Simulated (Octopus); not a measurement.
# GeClF3 (SMILES [F][Ge]([F])([F])[Cl]), step by step, part 2 of 4

Octopus 16.4. Earlier steps stand in the parts before.

## Step 3: The distorted shape: energy and gradient at PBE (scalar, in the pseudopotentials, hscv_pbe potentials, box margin 3.5 angstrom, extra states 0, grid spacing 0.15 angstrom, mix field default) (run 2)

geometry.xyz reads:

```xyz
5

F     -1.020895    -0.615177     1.294075
Ge     0.000405    -0.151577     0.018875
F      1.560105    -0.722177     0.374175
F     -0.532395    -0.947377    -1.383625
Cl    -0.007220     2.436310    -0.303501
```

The run is started by

```console
$ OMP_NUM_THREADS=1 octopus > gs.log
```

The program printed:

```text
Version                : 16.4
************************** Calculation Mode **************************
Input: [CalculationMode = gs]
Input: [SpinComponents = unpolarized]
******************************* Space ********************************
Octopus will run in 3 dimension(s).
Octopus will treat the system as periodic in 0 dimension(s).
Input: [AllElectronType = no]
Input: [PseudopotentialSet = hscv_pbe]
Reading Coordinates from geometry.xyz
****************************** Species *******************************
  Species 'F'
    type             : pseudopotential
    file format      : QSO
    valence charge   : 7.0
    atomic number    :   9
    form on file     : semilocal
    orbital origin   : from file
    lmax             : 1
    llocal           : 1
    projectors per l : 1
    total projectors : 1
    application form : kleinman-bylander
    orbitals         :  4
    bound orbitals   :  4
  Species 'Ge'
    type             : pseudopotential
    file format      : QSO
    valence charge   : 14.0
    atomic number    :  32
    form on file     : semilocal
    orbital origin   : from file
    lmax             : 2
    llocal           : 0
    projectors per l : 1
    total projectors : 2
    application form : kleinman-bylander
    orbitals         :  9
    bound orbitals   :  9
** Warning:
**   Eigenstate for l =  2 is not normalized
**   (abs(1 - norm) =     0.036621)
  Species 'Cl'
    type             : pseudopotential
    file format      : QSO
    valence charge   : 7.0
    atomic number    :  17
    form on file     : semilocal
    orbital origin   : from file
    lmax             : 2
    llocal           : 2
    projectors per l : 1
    total projectors : 2
    application form : kleinman-bylander
    orbitals         :  2
    bound orbitals   :  2
***************************** Symmetries *****************************
Symmetry elements : (sigma)
Symmetry group    : Cs
Input: [CurvMethod = curv_affine]
Input: [DerivativesStencil = stencil_star]
Input: [SmearingFunction = semiconducting]
Input: [SymmetrizeDensity = no]
******************************* States *******************************
Total electronic charge  =       42.000
Number of states         =       21
States block-size        =        4
************************** Parallelization ***************************
Info: Octopus will run in *serial*
******************************** Grid ********************************
Simulation Box:
  Type = minimum
  Radius  [A] =   3.500
Main mesh:
  Spacing [A] = ( 0.150, 0.150, 0.150)    volume/point [A^3] =      0.00337
  # inner mesh =     132057
  # total mesh =     182695
  Grid Cutoff [eV] =  1671.245006    Grid Cutoff [Ry] =   122.834253
Input: [StatesPack = yes]
Input: [StatesOrthogonalization = cholesky_serial]
Info: the XCFunctional has been selected to match the pseudopotentials
      used in the calculation.
**************************** Theory Level ****************************
Input: [TheoryLevel = kohn_sham]
Exchange-correlation:
  Exchange
    Perdew, Burke & Ernzerhof (GGA)
  Correlation
    Perdew, Burke & Ernzerhof (GGA)
****************************** Hartree *******************************
Input: [DressedOrbitals = no]
The chosen Poisson solver is 'interpolating scaling functions'
Input: [FilterPotentials = filter_TS]
Info: Pseudopotential for F
  Radii for localized parts:
    local part     =  1.6 A
    non-local part =  0.8 A
    orbitals       =  3.5 A
Info: Pseudopotential for Ge
  Radii for localized parts:
    local part     =  1.5 A
    non-local part =  1.4 A
    orbitals       =  5.9 A
Info: Pseudopotential for Cl
  Radii for localized parts:
    local part     =  1.4 A
    non-local part =  1.2 A
    orbitals       =  4.2 A
Input: [RelativisticCorrection = non_relativistic]
Input: [DFTULevel = dft_u_none]
Input: [MagneticConstrain = 0]
****************** Approximate memory requirements *******************
Mesh
  global  :       1.4 MiB
  local   :       5.6 MiB
  total   :       7.0 MiB
States
  real    :      29.3 MiB (par_kpoints + par_states + par_domains)
  complex :      58.5 MiB (par_kpoints + par_states + par_domains)
Info: Generating external potential
      done.
Input: [InteractionTiming = timing_exact]
Info: Octopus initialization completed.
Info: Starting calculation mode.
Info: Allocating ground state wave-functions
      Block       1 contains       4 states:       1 -       4
      Block       2 contains       4 states:       5 -       8
      Block       3 contains       4 states:       9 -      12
      Block       4 contains       4 states:      13 -      16
      Block       5 contains       4 states:      17 -      20
      Block       6 contains       1 states:      21 -      21
Info: Ground-state allocation done.
**************************** Eigensolver *****************************
Input: [Eigensolver = cg]
Input: [Preconditioner = pre_filter]
Input: [PreconditionerFilterFactor = 0.5000]
Input: [SubspaceDiagonalization = standard]
Input: [MixField = potential] (what to mix during SCF cycles)
Input: [MixingScheme = broyden]
Info: Mixing uses    4 steps and restarts after   20 steps.
Input: [LCAOStart = lcao_states]
Input: [LCAOScaleFactor = 1.000]
Input: [LCAOMaximumOrbitalRadius = 10.58 A]
Info: Double-precision storage for     2 extra orbitals will be allocated.
Info: Unnormalized total charge =     36.996060
Info: Renormalized total charge =     42.000000
Info: Setting up Hamiltonian.
Info: Performing initial LCAO calculation with     23 orbitals.
Info: Getting Hamiltonian matrix elements.
Eigenvalues [eV]
 #st  Spin   Eigenvalue      Occupation
   1   --   -64.987494       2.000000
   2   --   -13.650216       2.000000
   3   --    -3.758869       2.000000
   4   --    -3.478249       2.000000
   5   --    -3.373104       2.000000
   6   --     2.874473       2.000000
   7   --    10.959054       2.000000
   8   --    10.978884       2.000000
   9   --    12.306065       2.000000
  10   --    12.569064       2.000000
  11   --    12.730071       2.000000
  12   --    13.049638       2.000000
  13   --    13.230490       2.000000
  14   --    13.454145       2.000000
  15   --    15.188825       2.000000
  16   --    15.301582       2.000000
  17   --    15.428957       2.000000
  18   --    16.801634       2.000000
  19   --    17.016534       2.000000
  20   --    17.217029       2.000000
  21   --    21.615532       2.000000
Info: Ground-state restart information will be written to 'restart/gs'.
Info: SCF using real wavefunctions.
Info: Starting SCF iteration.
*********************** SCF CYCLE ITER #    1 ************************
 etot  = -4.15821645E+03 abs_ev   =  1.12E+03 rel_ev   =  1.31E+00
 ediff =        1.53E+02 abs_dens =  6.45E+01 rel_dens =  1.54E+00
Converged eigenvectors: 0
#  State  Eigenvalue [eV]  Occupation    Error
      1      -66.012054    2.000000   ( 8.5E-02)
      2      -51.436506    2.000000   ( 8.6E-02)
      3      -50.903260    2.000000   ( 9.4E-01)
      4      -50.552055    2.000000   ( 4.9E-01)
      5      -29.975397    2.000000   ( 3.4E-01)
      6      -29.771811    2.000000   ( 3.3E-01)
      7      -29.652238    2.000000   ( 9.6E-02)
      8      -29.368008    2.000000   ( 3.9E-01)
  [output of 4 eigenvalues skipped: maximum error = 9.6E-01]
     13      -10.553957    2.000000   ( 1.1E+00)
     14       -4.625121    2.000000   ( 1.4E-01)
     15       -4.593840    2.000000   ( 2.2E-01)
     16       -2.530996    2.000000   ( 3.7E-01)
     17       -2.318869    2.000000   ( 8.6E-01)
     18       -1.347418    2.000000   ( 5.9E-01)
     19       -0.376341    2.000000   ( 3.8E-01)
     20        2.992059    2.000000   ( 3.6E-01)
     21        4.379456    2.000000   ( 1.2E+00)
                                                                     ^
*********************** SCF CYCLE ITER #    2 ************************
 etot  = -8.28979292E+03 abs_ev   =  1.44E+03 rel_ev   =  6.26E-01
 ediff =        1.52E+02 abs_dens =  7.04E+01 rel_dens =  1.68E+00
Converged eigenvectors: 0
#  State  Eigenvalue [eV]  Occupation    Error
      1      -85.910496    2.000000   ( 2.9E-01)
      2      -85.674193    2.000000   ( 3.3E-01)
      3      -85.550333    2.000000   ( 3.1E-01)
      4      -85.141917    2.000000   ( 2.6E-01)
      5      -84.943483    2.000000   ( 1.5E-01)
      6      -66.054185    2.000000   ( 6.1E-01)
      7      -65.300402    2.000000   ( 1.1E-01)
      8      -63.959131    2.000000   ( 1.1E+00)
  [output of 4 eigenvalues skipped: maximum error = 2.8E-01]
     13      -44.712649    2.000000   ( 2.7E-01)
     14      -44.412486    2.000000   ( 3.3E-01)
     15      -44.102148    2.000000   ( 6.7E-01)
     16      -43.748412    2.000000   ( 2.3E-01)
     17      -43.660156    2.000000   ( 1.1E+00)
     18      -38.534458    2.000000   ( 2.2E-01)
     19      -27.849721    2.000000   ( 6.7E-01)
     20      -27.348764    2.000000   ( 3.6E-01)
     21      -26.864156    2.000000   ( 6.7E-01)
                                                                     ^
[eigenvalue tables of the cycles between left out]
*********************** SCF CYCLE ITER #    3 ************************
 etot  = -6.99435897E+03 abs_ev   =  8.80E+02 rel_ev   =  6.19E-01
 ediff =        4.76E+01 abs_dens =  4.44E+00 rel_dens =  1.06E-01
*********************** SCF CYCLE ITER #    4 ************************
 etot  = -5.14183944E+03 abs_ev   =  4.56E+02 rel_ev   =  4.71E-01
 ediff =        6.81E+01 abs_dens =  1.29E+01 rel_dens =  3.06E-01
*********************** SCF CYCLE ITER #    5 ************************
 etot  = -4.96300209E+03 abs_ev   =  2.76E+00 rel_ev   =  2.86E-03
 ediff =        6.57E+00 abs_dens =  3.29E+00 rel_dens =  7.83E-02
*********************** SCF CYCLE ITER #    6 ************************
 etot  = -4.94607792E+03 abs_ev   =  3.44E+00 rel_ev   =  3.58E-03
 ediff =        6.22E-01 abs_dens =  2.41E-01 rel_dens =  5.74E-03
*********************** SCF CYCLE ITER #    7 ************************
 etot  = -4.56462738E+03 abs_ev   =  2.04E+02 rel_ev   =  2.69E-01
 ediff =        1.40E+01 abs_dens =  2.62E+00 rel_dens =  6.24E-02
*********************** SCF CYCLE ITER #    8 ************************
 etot  = -4.50954011E+03 abs_ev   =  3.70E+01 rel_ev   =  5.14E-02
 ediff =        2.02E+00 abs_dens =  7.72E-01 rel_dens =  1.84E-02
*********************** SCF CYCLE ITER #    9 ************************
 etot  = -4.65367913E+03 abs_ev   =  7.87E+01 rel_ev   =  9.86E-02
 ediff =        5.30E+00 abs_dens =  1.19E+00 rel_dens =  2.84E-02
*********************** SCF CYCLE ITER #   10 ************************
 etot  = -4.70725263E+03 abs_ev   =  1.84E+01 rel_ev   =  2.25E-02
 ediff =        1.97E+00 abs_dens =  7.51E-01 rel_dens =  1.79E-02
*********************** SCF CYCLE ITER #   11 ************************
 etot  = -4.69458610E+03 abs_ev   =  1.01E+01 rel_ev   =  1.26E-02
 ediff =        4.65E-01 abs_dens =  2.10E-01 rel_dens =  5.01E-03
*********************** SCF CYCLE ITER #   12 ************************
 etot  = -4.74630264E+03 abs_ev   =  2.03E+01 rel_ev   =  2.46E-02
 ediff =        1.90E+00 abs_dens =  5.12E-01 rel_dens =  1.22E-02
*********************** SCF CYCLE ITER #   13 ************************
 etot  = -4.72456483E+03 abs_ev   =  1.01E+01 rel_ev   =  1.23E-02
 ediff =        7.99E-01 abs_dens =  2.15E-01 rel_dens =  5.11E-03
*********************** SCF CYCLE ITER #   14 ************************
 etot  = -4.71272462E+03 abs_ev   =  3.24E+00 rel_ev   =  3.98E-03
 ediff =        4.35E-01 abs_dens =  1.46E-01 rel_dens =  3.48E-03
*********************** SCF CYCLE ITER #   15 ************************
 etot  = -4.71850122E+03 abs_ev   =  2.86E+00 rel_ev   =  3.50E-03
 ediff =        2.12E-01 abs_dens =  4.52E-02 rel_dens =  1.08E-03
*********************** SCF CYCLE ITER #   16 ************************
 etot  = -4.72057583E+03 abs_ev   =  5.51E-01 rel_ev   =  6.74E-04
 ediff =        7.62E-02 abs_dens =  2.55E-02 rel_dens =  6.08E-04
*********************** SCF CYCLE ITER #   17 ************************
 etot  = -4.71988390E+03 abs_ev   =  4.04E-01 rel_ev   =  4.95E-04
 ediff =        2.54E-02 abs_dens =  4.61E-03 rel_dens =  1.10E-04
*********************** SCF CYCLE ITER #   18 ************************
 etot  = -4.71972161E+03 abs_ev   =  8.17E-02 rel_ev   =  1.00E-04
 ediff =        5.96E-03 abs_dens =  1.10E-03 rel_dens =  2.61E-05
*********************** SCF CYCLE ITER #   19 ************************
 etot  = -4.71982868E+03 abs_ev   =  3.65E-02 rel_ev   =  4.47E-05
 ediff =        3.93E-03 abs_dens =  1.55E-03 rel_dens =  3.69E-05
*********************** SCF CYCLE ITER #   20 ************************
 etot  = -4.71984829E+03 abs_ev   =  3.15E-03 rel_ev   =  3.86E-06
 ediff =        7.20E-04 abs_dens =  3.85E-04 rel_dens =  9.16E-06
*********************** SCF CYCLE ITER #   21 ************************
 etot  = -4.71983173E+03 abs_ev   =  3.49E-03 rel_ev   =  4.27E-06
 ediff =        6.09E-04 abs_dens =  2.98E-04 rel_dens =  7.09E-06
*********************** SCF CYCLE ITER #   22 ************************
 etot  = -4.71984028E+03 abs_ev   =  3.63E-03 rel_ev   =  4.45E-06
 ediff =        3.14E-04 abs_dens =  9.32E-05 rel_dens =  2.22E-06
*********************** SCF CYCLE ITER #   23 ************************
 etot  = -4.71984479E+03 abs_ev   =  1.54E-03 rel_ev   =  1.88E-06
 ediff =        1.66E-04 abs_dens =  4.62E-05 rel_dens =  1.10E-06
*********************** SCF CYCLE ITER #   24 ************************
 etot  = -4.71984190E+03 abs_ev   =  8.99E-04 rel_ev   =  1.10E-06
 ediff =        1.06E-04 abs_dens =  4.07E-05 rel_dens =  9.70E-07
Converged eigenvectors: 1
#  State  Eigenvalue [eV]  Occupation    Error
      1      -33.202047    2.000000   ( 9.3E-08)
      2      -32.900954    2.000000   ( 2.1E-07)
      3      -32.792756    2.000000   ( 1.3E-07)
      4      -32.310613    2.000000   ( 1.1E-07)
      5      -32.134899    2.000000   ( 5.1E-07)
      6      -30.560874    2.000000   ( 2.6E-07)
      7      -29.420176    2.000000   ( 1.1E-06)
      8      -29.264308    2.000000   ( 2.7E-07)
  [output of 4 eigenvalues skipped: maximum error = 8.9E-07]
     13      -12.411149    2.000000   ( 7.7E-07)
     14      -11.614986    2.000000   ( 8.1E-07)
     15      -11.355342    2.000000   ( 6.0E-07)
     16      -10.994238    2.000000   ( 4.6E-07)
     17      -10.857971    2.000000   ( 4.7E-07)
     18      -10.410037    2.000000   ( 1.3E-06)
     19       -9.819895    2.000000   ( 9.6E-07)
     20       -8.144142    2.000000   ( 5.8E-07)
     21       -8.142316    2.000000   ( 6.9E-07)
                                                                     ^
*********************** SCF CYCLE ITER #   25 ************************
 etot  = -4.71984357E+03 abs_ev   =  7.89E-04 rel_ev   =  9.66E-07
 ediff =        6.15E-05 abs_dens =  1.48E-05 rel_dens =  3.53E-07
Converged eigenvectors: 0
#  State  Eigenvalue [eV]  Occupation    Error
      1      -33.202082    2.000000   ( 1.9E-07)
      2      -32.900988    2.000000   ( 1.5E-07)
      3      -32.792792    2.000000   ( 1.7E-07)
      4      -32.310649    2.000000   ( 1.1E-07)
      5      -32.134936    2.000000   ( 4.5E-07)
      6      -30.560901    2.000000   ( 8.1E-08)
      7      -29.420204    2.000000   ( 8.6E-07)
      8      -29.264335    2.000000   ( 1.6E-07)
  [output of 4 eigenvalues skipped: maximum error = 2.5E-07]
     13      -12.411171    2.000000   ( 4.3E-07)
     14      -11.615011    2.000000   ( 4.1E-07)
     15      -11.355367    2.000000   ( 3.7E-07)
     16      -10.994262    2.000000   ( 2.5E-07)
     17      -10.857995    2.000000   ( 2.1E-07)
     18      -10.410061    2.000000   ( 6.8E-07)
     19       -9.819887    2.000000   ( 4.2E-07)
     20       -8.144117    2.000000   ( 1.9E-07)
     21       -8.142291    2.000000   ( 2.0E-07)
                                                                     ^
Info: SCF converged in   25 iterations
** Warning:
**   Some of the states are not fully converged!
Info: Number of matrix-vector products:       8479
Octopus emitted 2 warnings.
```

Run time: 1.8 min. Hardware: 1 thread of Intel Xeon Platinum 8488C (Sapphire Rapids), shared host; peak memory 0.17 GiB.

(Continued in part 3 of 4.)
